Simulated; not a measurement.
# FeN2: the cost of one run

Method: DFT LDA, scalar-relativistic, plane waves, PAW.

1 further run of the same task is left out (set aside as unsound or not needed). Runs told in other sessions of the task aren't counted.

### Step 1. The starting structure

It takes space group Pnnm (No. 58, orthorhombic). The conventional cell has a = 5.918 Å, b = 6.649 Å, c = 3.188 Å, α = 90.00°, β = 90.00°, γ = 90.00°. Sb (site symmetry m) has 3 Os at 2.61 to 2.64 Å and 1 Sb at 2.86 Å in its first shell of neighbours. Around Os (site symmetry 2/m) lie 6 Sb at 2.61 to 2.64 Å.

Structure file:

```xyz
6
Lattice="5.9180 0.0000 0.0000 0.0000 6.6489 0.0000 0.0000 0.0000 3.1876" Properties=species:S:1:pos:R:3 pbc="T T T"
Sb    1.0719    2.3788    0.0000
Sb    4.8461    4.2701    0.0000
Sb    4.0309    0.9456    1.5938
Sb    1.8871    5.7033    1.5938
Os    0.0000    0.0000    0.0000
Os    2.9590    3.3245    1.5938
```

It is the result of an earlier relaxation at this level (volume 20.90 Å³/atom; gap on the mesh: 0.31 eV).

### Step 2. The substitution Os → Fe, Sb → N

The start of FeN2: fractional positions of relaxed Sb2Os, cell scaled by 0.754, a guess from tabulated radii. Atoms that may carry a moment start with parallel spins.

### Step 3. A first look at the start (FeN2)

input.yaml reads:

```yaml
crystal:
  lattice:
    - [4.4601651461, 0.0, 0.0]
    - [0.0, 5.0110359151, 0.0]
    - [0.0, 0.0, 2.4023813683]
  atoms:
    - { symbol: "N", position: [0.1811254042, 0.3577749131, 0.0] }
    - { symbol: "N", position: [0.8188745958, 0.6422250869, 0.0] }
    - { symbol: "N", position: [0.6811254042, 0.1422250869, 0.5] }
    - { symbol: "N", position: [0.3188745958, 0.8577749131, 0.5] }
    - { symbol: Fe, position: [0.0, 0.0, 0.0], spin: 4.0 }
    - { symbol: Fe, position: [0.5, 0.5, 0.5], spin: 4.0 }
basis:
  ecutwfc: 420
kpoints:
  mp_grid: { grid: [4, 4, 8] }
hamiltonian:
  xc: lda
scf:
  occupations: { method: gaussian, width: 0.1 }
  lower_state_search: "off"
output:
  forces: true
  stress: true
  eigenvalues: true
  populations: true
magnetization:
  spin_polarized: true
```

Started as:

```
$ dft run input.yaml --threads 1 --pin off --max-ram 2560MiB --backend cpu --events-out ev --progress --plain --runs-dir out
```

Q: Estimate wall time and peak memory on 1 thread of Arm Neoverse V1, shared host.

About 23 s, with a peak of 0.39 GiB.
